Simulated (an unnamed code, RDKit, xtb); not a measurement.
**CH9FSeSi3: which of the isomers drawn lies lowest?**

A sample of isomers of CH9FSeSi3 is drawn. Aim: find which of them has the lowest free energy at 298.15 K, then its properties. The sample is small against all isomers, and the most stable one of this formula need not be in it.

The funnel: GFN2-xTB relaxations, single points with a density functional, relaxations at PBE0-D3(BJ)/def2-SVP, harmonic vibrations (at GFN2-xTB), and a last energy at a higher level. All values are calculated.

## 1. Drawing up candidates

Isomers were taken from a list of plausible structures; this is a sample, not all of them. That gives 8 candidates.

```csv
label,SMILES,spin
c232,C[SiH2][SiH2][Se][SiH2]F,singlet
c367,FC[Se][SiH]([SiH3])[SiH3],singlet
c426,C[Se][Si@@H]([SiH3])[SiH2]F,singlet
c617,F[SiH2]C[SiH2][Se][SiH3],singlet
c634,F[Si@@H](C[SiH3])[Se][SiH3],singlet
c651,C[Si@@H](F)[SiH2][Se][SiH3],singlet
c802,F[SiH2][SiH2][Se]C[SiH3],singlet
c823,F[C@H]([SiH3])[SiH2][Se][SiH3],singlet
```

Candidates are built by distance geometry, with a force field where one applies, in up to four conformers (letters a to d).

## 2. Search with GFN2-xTB

All 31 starts are relaxed the same way. One of them, c232d (taken from a list of plausible isomers, embedded by distance geometry and UFF), in full:

File start.xyz:

```xyz
15
c232d
C     -4.677126     0.798274     1.164164
F     -0.718532     4.180341     0.321526
Se     0.414796     1.228040    -0.456479
Si    -2.882699     1.342390     1.235180
Si    -1.821135     0.679663    -0.605731
Si    -0.022867     3.391282    -0.982632
H     -5.148603     1.249063     0.319763
H     -4.706309    -0.322760     1.093756
H     -5.162215     1.109434     2.142314
H     -2.787916     2.812934     1.394200
H     -2.201897     0.760232     2.443775
H     -2.457862     1.331470    -1.795336
H     -1.958305    -0.764141    -0.754801
H     -0.909135     3.487616    -2.141813
H      1.252661     4.091052    -1.302129
```

Launch:

```console
$ xtb start.xyz --gfn 2 --opt
```

Log, shortened:

```text
* xtb version 6.7.1
[...]
          :  # basis functions                  57          :
[...]
          :  # electrons                        38          :
[...]
          :  Hamiltonian                  GFN2-xTB          :
[...]
          :  net charge                          0          :
          :  unpaired electrons                  0          :
[...]
   *** convergence criteria satisfied after 16 iterations ***
[...]
   *** GEOMETRY OPTIMIZATION CONVERGED AFTER 26 ITERATIONS ***
[...]
   *** convergence criteria satisfied after 3 iterations ***
[...]
         ::                     SUMMARY                     ::
         :::::::::::::::::::::::::::::::::::::::::::::::::::::
         :: total energy             -19.934229328846 Eh    ::
         :: gradient norm              0.000926898773 Eh/a0 ::
         :: HOMO-LUMO gap              3.799991544837 eV    ::
         ::.................................................::
         :: SCC energy               -20.082678175933 Eh    ::
         :: -> isotropic ES            0.061376243496 Eh    ::
         :: -> anisotropic ES         -0.001745426134 Eh    ::
         :: -> anisotropic XC          0.000832776515 Eh    ::
         :: -> dispersion             -0.012196973147 Eh    ::
         :: repulsion energy           0.148448847088 Eh    ::
         :: add. restraining           0.000000000000 Eh    ::
         :: total charge              -0.000000000000 e     ::
         :::::::::::::::::::::::::::::::::::::::::::::::::::::
[...]
        19        2.0000           -0.3700189             -10.0687 (HOMO)
        20                         -0.2303718              -6.2687 (LUMO)
[...]
     #   Z          covCN         q      C6AA      α(0)
     1   6          3.650    -0.210    25.047     7.189
     2   9          0.705    -0.284    12.150     4.116
     3  34          1.742    -0.588   256.298    27.899
     4  14          3.645     0.395   100.202    19.194
     5  14          3.637     0.438    99.188    19.102
     6  14          3.428     0.572   102.639    19.823
     7   1          0.925     0.024     2.666     2.554
     8   1          0.925     0.025     2.661     2.551
     9   1          0.925     0.030     2.588     2.516
    10   1          0.917    -0.066     4.516     3.324
    11   1          0.916    -0.073     4.718     3.397
    12   1          0.917    -0.076     4.796     3.425
    13   1          0.918    -0.062     4.410     3.284
    14   1          0.921    -0.064     4.459     3.303
[...]
     #   Z sym  total        # sym  WBO       # sym  WBO       # sym  WBO
 ---------------------------------------------------------------------------
     1   6      3.971 --     9      0.993     8      0.989     7      0.989
                             4      0.918
     2   9      1.178 --     6      1.088
     3  34      2.073 --     6      1.017     5      0.813
     4  14      3.640 --     1      0.918    10      0.889    11      0.888
                             5      0.809
     5  14      3.530 --    12      0.882    13      0.881     3      0.813
                             4      0.809
     6  14      3.888 --     2      1.088     3      1.017    15      0.876
                            14      0.871
     7   1      0.999 --     1      0.989
     8   1      0.999 --     1      0.989
     9   1      0.999 --     1      0.993
[...]
molecular dipole:
                 x           y           z       tot (Debye)
 q only:       -1.171       0.107       0.080
   full:       -1.085       0.378      -0.079       2.927
molecular quadrupole (traceless):
[...]
          | TOTAL ENERGY              -19.934229328846 Eh   |
          | GRADIENT NORM               0.000926898773 Eh/α |
          | HOMO-LUMO GAP               3.799991544837 eV   |
           -------------------------------------------------
[...]
```

## 3. What the search left

31 of the 31 relaxations converged; 1 ended on a minimum already found. 30 distinct structures remain, the lowest 22 here:

```csv
label,start,SMILES after,spin,energy (kcal/mol)
c617a,drawn,F[SiH2]C[SiH2][Se][SiH3],singlet,0.0
c617c,drawn,F[SiH2]C[SiH2][Se][SiH3],singlet,0.1
c617d,drawn,F[SiH2]C[SiH2][Se][SiH3],singlet,0.4
c617b,drawn,F[SiH2]C[SiH2][Se][SiH3],singlet,1.4
c634c,drawn,F[Si@@H](C[SiH3])[Se][SiH3],singlet,3.7
c634d,drawn,F[Si@@H](C[SiH3])[Se][SiH3],singlet,3.7
c634a,drawn,F[Si@@H](C[SiH3])[Se][SiH3],singlet,3.8
c634b,drawn,F[Si@@H](C[SiH3])[Se][SiH3],singlet,4.6
c651d,drawn,C[Si@@H](F)[SiH2][Se][SiH3],singlet,5.7
c651a,drawn,C[Si@@H](F)[SiH2][Se][SiH3],singlet,5.8
c651b,drawn,C[Si@@H](F)[SiH2][Se][SiH3],singlet,6.7
c232d,drawn,C[SiH2][SiH2][Se][SiH2]F,singlet,7.1
c232b,drawn,C[SiH2][SiH2][Se][SiH2]F,singlet,7.6
c232a,drawn,C[SiH2][SiH2][Se][SiH2]F,singlet,9.0
c232c,drawn,C[SiH2][SiH2][Se][SiH2]F,singlet,9.1
c802d,drawn,F[SiH2][SiH2][Se]C[SiH3],singlet,27.8
c802a,drawn,F[SiH2][SiH2][Se]C[SiH3],singlet,27.9
c802b,drawn,F[SiH2][SiH2][Se]C[SiH3],singlet,28.6
c802c,drawn,F[SiH2][SiH2][Se]C[SiH3],singlet,30.1
c426c,drawn,C[Se][Si@@H]([SiH3])[SiH2]F,singlet,33.0
c426a,drawn,C[Se][Si@@H]([SiH3])[SiH2]F,singlet,33.1
c426b,drawn,C[Se][Si@@H]([SiH3])[SiH2]F,singlet,36.4
```

## 4. Single points on the low minima

A choice of the minima (the low ones first, few conformers of a pattern, up to a cap) and the lowest that fell apart get a single point at r2SCAN-D4/def2-SVP on the tight-binding geometry, and one at HF/STO-3G for comparison. The lowest singlets are also tried as triplets at the same geometry (label ending in t). Within 30 kcal/mol but not screened, among others: c617d, c617b, c634a, c634b, c651b, c232a, c232c, c802b. The first, c617a:

File input.yaml:

```yaml
crystal:
  periodic: [false, false, false]
  atoms:
    - {symbol: C, position_ang: [-0.670843, 1.345978, 1.056956]}
    - {symbol: F, position_ang: [-3.071171, 1.130157, 2.506954]}
    - {symbol: Se, position_ang: [0.480517, -1.287707, -0.873833]}
    - {symbol: Si, position_ang: [-1.919423, 0.182410, 1.887355]}
    - {symbol: Si, position_ang: [0.932499, 0.527142, 0.456699]}
    - {symbol: Si, position_ang: [-0.827335, -0.359129, -2.495100]}
    - {symbol: H, position_ang: [-2.625906, -0.662808, 0.938284]}
    - {symbol: H, position_ang: [-1.355019, -0.509898, 3.035042]}
    - {symbol: H, position_ang: [-1.154006, 1.842238, 0.213467]}
    - {symbol: H, position_ang: [-0.400928, 2.135202, 1.758652]}
    - {symbol: H, position_ang: [1.712990, -0.045023, 1.547516]}
    - {symbol: H, position_ang: [1.726460, 1.464519, -0.342169]}
    - {symbol: H, position_ang: [-2.130575, -0.035622, -1.920023]}
    - {symbol: H, position_ang: [-0.169611, 0.855170, -2.970427]}
    - {symbol: H, position_ang: [-0.918844, -1.380604, -3.526089]}
basis:
  gaussian:
    orbitals: def2-SVP
hamiltonian:
  xc: r2scan
  dispersion: d4
scf:
  lower_state_search: off
```

Launch:

```console
$ dft run input.yaml --threads 4 --pin off --max-ram 7830MiB --events-out events.jsonl --progress --plain --runs-dir runs
```

Log, shortened:

```text
Warning: RAYON_NUM_THREADS=4 ignored (pool sized by the plan → 4); use --threads N
Functional definition: r2SCAN
  name "r2SCAN"
[...]
1762 factors; their error is unknown
[...]
mean field -92863.59524566 eV, -3412.6741800724 hartree, gradient 2.5e-6 eV, S^2 0.000000; 0 other end points of the search recorded, 0 dependent functions left out
reference -92863.59525815 eV, -3412.6741805314 hartree; 50, 50 occupied and 109, 109 virtual orbitals, 1762 factors
Total energy: -92863.71405486 eV, -3412.6785462299 hartree
Checks for a lower state left out: stability, starts, cluster_reference, orbital_swaps, neighbouring_geometries, increment
```

It took 2.8 s on 4 threads of Arm Neoverse V2, shared host; peak memory 0.24 GiB.

Relative energies in kcal/mol, each column from its lowest structure that stays in one piece:

```csv
label,SMILES,spin,GFN2-xTB,HF/STO-3G,r2SCAN-D4/def2-SVP
c634d,F[Si@@H](C[SiH3])[Se][SiH3],singlet,3.7,0.0,0.0
c634c,F[Si@@H](C[SiH3])[Se][SiH3],singlet,3.7,0.4,0.1
c617a,F[SiH2]C[SiH2][Se][SiH3],singlet,0.0,3.1,2.1
c617c,F[SiH2]C[SiH2][Se][SiH3],singlet,0.1,2.6,2.8
c232b,C[SiH2][SiH2][Se][SiH2]F,singlet,7.6,1.5,3.2
c232d,C[SiH2][SiH2][Se][SiH2]F,singlet,7.1,0.9,4.0
c651a,C[Si@@H](F)[SiH2][Se][SiH3],singlet,5.8,1.7,4.9
c651d,C[Si@@H](F)[SiH2][Se][SiH3],singlet,5.7,2.6,5.8
c802a,F[SiH2][SiH2][Se]C[SiH3],singlet,27.9,32.4,36.3
c802d,F[SiH2][SiH2][Se]C[SiH3],singlet,27.8,31.4,36.9
c634dt,F[Si@@H](C[SiH3])[Se][SiH3],triplet,–,–,119.9
c617at,F[SiH2]C[SiH2][Se][SiH3],triplet,–,–,121.0
```


## 5. Refinement at PBE0-D3(BJ)/def2-SVP

4 candidates are relaxed at PBE0-D3(BJ)/def2-SVP (chosen among the lowest in one piece, one conformer a pattern). The first, c634d:

File input.yaml:

```yaml
crystal:
  periodic: [false, false, false]
  atoms:
    - symbol: C
      position_ang: [-0.353018, -1.044390, -1.188872]
    - symbol: F
      position_ang: [0.760194, 0.941596, 0.523873]
    - symbol: Se
      position_ang: [-2.301502, 0.471856, 1.172145]
    - symbol: Si
      position_ang: [-0.578826, 0.609535, -0.317702]
    - symbol: Si
      position_ang: [1.201933, -1.138667, -2.282260]
    - symbol: Si
      position_ang: [-1.811529, 2.239703, 2.536442]
    - symbol: H
      position_ang: [-0.726780, 1.788206, -1.156437]
    - symbol: H
      position_ang: [-0.313817, -1.835218, -0.438251]
    - symbol: H
      position_ang: [-1.236110, -1.247254, -1.793632]
    - symbol: H
      position_ang: [2.396558, -0.922700, -1.469392]
    - symbol: H
      position_ang: [1.246835, -2.466048, -2.900629]
    - symbol: H
      position_ang: [1.106790, -0.106245, -3.316894]
    - symbol: H
      position_ang: [-0.549860, 1.971898, 3.214723]
    - symbol: H
      position_ang: [-1.722769, 3.435145, 1.702565]
    - symbol: H
      position_ang: [-2.941817, 2.281989, 3.451257]
basis:
  gaussian: {orbitals: def2-SVP}
hamiltonian: {xc: pbe0, dispersion: d3bj}
scf: {lower_state_search: "off"}
relax: {f_tol: 0.006}
```

Launch:

```console
$ dft run input.yaml --threads 4 --pin off --max-ram 7830MiB --events-out events.jsonl --progress --plain --runs-dir runs
```

Log, shortened:

```text
Warning: RAYON_NUM_THREADS=4 ignored (pool sized by the plan → 4); use --threads N
[...]
Functional definition: PBE0
  name "PBE0"
[...]
1636 factors; integrals over basis functions are off by at most 5.0e-4 eV
[...]
mean field -92846.05092342 eV, -3412.0294381221 hartree, gradient 4.5e-6 eV, S^2 0.000000; 0 other end points of the search recorded, 0 dependent functions left out
[...]
reference -92846.05095915 eV, -3412.0294394350 hartree; 50, 50 occupied and 109, 109 virtual orbitals, 1636 factors
relax step   1: F+E_penalty+E_count = -92846.45030615 eV  Δ(F+E_penalty+E_count) = +0.000e0 eV  max|allowed force component| = 8.524e-1 eV/Å  Δτ_max = 0.0000 Å  (15 SCF iters, accepted)
[...]
relax step   6: F+E_penalty+E_count = -92846.60343432 eV  Δ(F+E_penalty+E_count) = -1.898e-3 eV  max|allowed force component| = 1.088e-1 eV/Å  Δτ_max = 0.1317 Å  (17 SCF iters, accepted)
[...]
Atom 6 at    -1.126672     1.650154    -1.138534 Å, force     0.000816    -0.000935     0.001401 eV/Å
Atom 7 at    -0.395256    -1.891313    -0.492123 Å, force     0.000046     0.000470    -0.000913 eV/Å
Atom 8 at    -1.252492    -1.187227    -1.880980 Å, force     0.000214    -0.000496    -0.000374 eV/Å
Atom 9 at     2.381122    -1.158937    -1.280854 Å, force    -0.001158     0.000212    -0.000912 eV/Å
Atom 10 at     1.210716    -2.254015    -3.108993 Å, force    -0.000052     0.001006     0.001067 eV/Å
Atom 11 at     1.315234     0.170316    -3.016260 Å, force    -0.000066    -0.001387     0.000745 eV/Å
Atom 12 at    -0.511582     2.098287     3.322209 Å, force    -0.000564     0.000381    -0.000293 eV/Å
Atom 13 at    -1.523832     3.238769     1.418970 Å, force    -0.000073    -0.000628     0.000288 eV/Å
Atom 14 at    -2.917075     2.495119     3.287625 Å, force    -0.000309     0.000444     0.000186 eV/Å
Dipole moment:    -0.160667    -0.063833    -0.145198 e Å
Checks for a lower state left out: stability, starts, cluster_reference, orbital_swaps, neighbouring_geometries, increment
```

Wall time 69 s (4 threads of Arm Neoverse V2, shared host); peak memory 0.5 GiB.

Energy change by step (eV): 0.0000, -0.0951, -0.1425, -0.1450, -0.1512, -0.1531, -0.1553, -0.1569, -0.1580, -0.1586, -0.1593, -0.1601, -0.1605, -0.1607, -0.1608, -0.1609, -0.1609, -0.1610, -0.1610, -0.1610, -0.1610, -0.1611, -0.1611.

After the run. Bond lengths: C1–Si4 1.856 Å, F2–Si4 1.634 Å, Se3–Si4 2.269 Å, C1–Si5 1.890 Å, Se3–Si6 2.294 Å, Si4–H7 1.487 Å, C1–H8 1.103 Å, C1–H9 1.104 Å, Si5–H10 1.491 Å, Si5–H11 1.494 Å, Si5–H12 1.495 Å, Si6–H13 1.490 Å, Si6–H14 1.493 Å, Si6–H15 1.490 Å. Some angles: C1–Si4–F2 109.2°, C1–Si4–Se3 109.7°, F2–Si4–Se3 108.3°, Si4–C1–Si5 114.0°, Si4–Se3–Si6 94.2°, C1–Si4–H7 112.6°, F2–Si4–H7 105.5°, Se3–Si4–H7 111.3°, Si4–C1–H8 109.6°, Si4–C1–H9 108.0°.

## 6. Ranking at PBE0-D3(BJ)/def2-SVP

```csv
label,spin,r2SCAN-D4/def2-SVP (kcal/mol),"PBE0-D3(BJ)/def2-SVP, relaxed (kcal/mol)",time
c634d,singlet,0.0,0.0,69 s
c232b,singlet,3.2,0.3,63 s
c617a,singlet,2.1,0.7,77 s
c651a,singlet,4.9,1.6,85 s
```

c634d: Bond lengths: C1–Si4 1.856 Å, F2–Si4 1.634 Å, Se3–Si4 2.269 Å, C1–Si5 1.890 Å, Se3–Si6 2.294 Å, Si4–H7 1.487 Å, C1–H8 1.103 Å, C1–H9 1.104 Å, Si5–H10 1.491 Å, Si5–H11 1.494 Å, Si5–H12 1.495 Å, Si6–H13 1.490 Å, Si6–H14 1.493 Å, Si6–H15 1.490 Å. Some angles: C1–Si4–F2 109.2°, C1–Si4–Se3 109.7°, F2–Si4–Se3 108.3°, Si4–C1–Si5 114.0°, Si4–Se3–Si6 94.2°, C1–Si4–H7 112.6°, F2–Si4–H7 105.5°, Se3–Si4–H7 111.3°, Si4–C1–H8 109.6°, Si4–C1–H9 108.0°.

c232b: Bond lengths: C1–Si4 1.881 Å, Se3–Si5 2.313 Å, Si4–Si5 2.347 Å, F2–Si6 1.627 Å, Se3–Si6 2.260 Å, C1–H7 1.101 Å, C1–H8 1.100 Å, C1–H9 1.100 Å, Si4–H10 1.497 Å, Si4–H11 1.496 Å, Si5–H12 1.495 Å, Si5–H13 1.493 Å, Si6–H14 1.486 Å, Si6–H15 1.487 Å. Some angles: C1–Si4–Si5 109.5°, Se3–Si5–Si4 110.7°, Si5–Se3–Si6 96.4°, F2–Si6–Se3 110.2°, C1–Si4–H10 111.4°, C1–Si4–H11 111.3°, Si5–Si4–H10 108.3°, Si5–Si4–H11 108.1°, Si4–C1–H7 111.0°, Si4–C1–H8 110.5°.

c617a: Bond lengths: C1–Si4 1.871 Å, F2–Si4 1.631 Å, C1–Si5 1.876 Å, Se3–Si5 2.298 Å, Se3–Si6 2.286 Å, Si4–H7 1.487 Å, Si4–H8 1.489 Å, C1–H9 1.103 Å, C1–H10 1.105 Å, Si5–H11 1.491 Å, Si5–H12 1.494 Å, Si6–H13 1.494 Å, Si6–H14 1.493 Å, Si6–H15 1.490 Å. Some angles: C1–Si4–F2 108.1°, Si4–C1–Si5 113.3°, C1–Si5–Se3 110.4°, Si5–Se3–Si6 95.6°, C1–Si4–H7 111.8°, C1–Si4–H8 110.9°, F2–Si4–H7 107.2°, F2–Si4–H8 107.2°, Si4–C1–H9 109.3°, Si4–C1–H10 108.6°.

c651a: Bond lengths: C1–Si4 1.863 Å, F2–Si4 1.636 Å, Se3–Si5 2.303 Å, Si4–Si5 2.345 Å, Se3–Si6 2.289 Å, C1–H7 1.102 Å, C1–H8 1.101 Å, C1–H9 1.101 Å, Si4–H10 1.494 Å, Si5–H11 1.495 Å, Si5–H12 1.494 Å, Si6–H13 1.491 Å, Si6–H14 1.493 Å, Si6–H15 1.494 Å. Some angles: C1–Si4–F2 109.6°, C1–Si4–Si5 110.2°, F2–Si4–Si5 109.1°, Se3–Si5–Si4 107.5°, Si5–Se3–Si6 96.0°, C1–Si4–H10 111.0°, F2–Si4–H10 107.0°, Si5–Si4–H10 109.8°, Si4–C1–H7 109.5°, Si4–C1–H8 111.1°.

## 7. Vibrations and thermal terms

The lowest few in one piece go on as finalists. In this search the thermal terms come from GFN2-xTB at its own nearest minimum. The first, c634d:

File start.xyz:

```xyz
15
c634d
C     -0.399830    -1.041495    -1.195162
F      0.736819     1.035805     0.387543
Se    -2.147936     0.176190     1.430968
Si    -0.677776     0.537311    -0.259782
Si     1.205096    -1.072826    -2.193499
Si    -1.720253     2.183269     2.455807
H     -1.126672     1.650154    -1.138534
H     -0.395256    -1.891313    -0.492123
H     -1.252492    -1.187227    -1.880980
H      2.381122    -1.158937    -1.280854
H      1.210716    -2.254015    -3.108993
H      1.315234     0.170316    -3.016260
H     -0.511582     2.098287     3.322209
H     -1.523832     3.238769     1.418970
H     -2.917075     2.495119     3.287625
```

Launch:

```console
$ xtb start.xyz --gfn 2 --ohess tight
```

Log, shortened:

```text
* xtb version 6.7.1
[...]
          :  # basis functions                  57          :
[...]
          :  # electrons                        38          :
[...]
          :  Hamiltonian                  GFN2-xTB          :
[...]
          :  net charge                          0          :
          :  unpaired electrons                  0          :
[...]
   *** convergence criteria satisfied after 15 iterations ***
[...]
   *** GEOMETRY OPTIMIZATION CONVERGED AFTER 20 ITERATIONS ***
[...]
   *** convergence criteria satisfied after 3 iterations ***
[...]
         ::                     SUMMARY                     ::
         :::::::::::::::::::::::::::::::::::::::::::::::::::::
         :: total energy             -19.939616906904 Eh    ::
         :: gradient norm              0.000217001575 Eh/a0 ::
         :: HOMO-LUMO gap              4.349257328045 eV    ::
         ::.................................................::
         :: SCC energy               -20.086422825053 Eh    ::
         :: -> isotropic ES            0.060786104276 Eh    ::
         :: -> anisotropic ES          0.003324488804 Eh    ::
         :: -> anisotropic XC          0.003033063751 Eh    ::
         :: -> dispersion             -0.012592501771 Eh    ::
         :: repulsion energy           0.146805918150 Eh    ::
         :: add. restraining           0.000000000000 Eh    ::
         :: total charge               0.000000000000 e     ::
         :::::::::::::::::::::::::::::::::::::::::::::::::::::
[...]
        19        2.0000           -0.3751781             -10.2091 (HOMO)
        20                         -0.2153457              -5.8599 (LUMO)
[...]
molecular dipole:
                 x           y           z       tot (Debye)
 q only:        0.553       0.463      -0.420
   full:        0.515       0.478      -0.391       2.043
molecular quadrupole (traceless):
[...]
          | TOTAL ENERGY              -19.939616906932 Eh   |
          | TOTAL ENTHALPY            -19.839277260622 Eh   |
          | TOTAL FREE ENERGY         -19.892063800325 Eh   |
          | GRADIENT NORM               0.000216970334 Eh/α |
[...]
```

## 8. Zero-point energy and free-energy terms

As xtb prints them, at 298.15 K, with its own treatment of low modes:

```csv
label,SMILES,spin,lowest mode (cm⁻¹),zero-point (kcal/mol),G − E (kcal/mol)
c634d,F[Si@@H](C[SiH3])[Se][SiH3],singlet,18,54.7,29.8
c232b,C[SiH2][SiH2][Se][SiH2]F,singlet,11,56.1,31.2
c617a,F[SiH2]C[SiH2][Se][SiH3],singlet,25,54.9,30.3
c651a,C[Si@@H](F)[SiH2][Se][SiH3],singlet,9,55.9,30.6
```

(Part 1 of 2 ends here.)
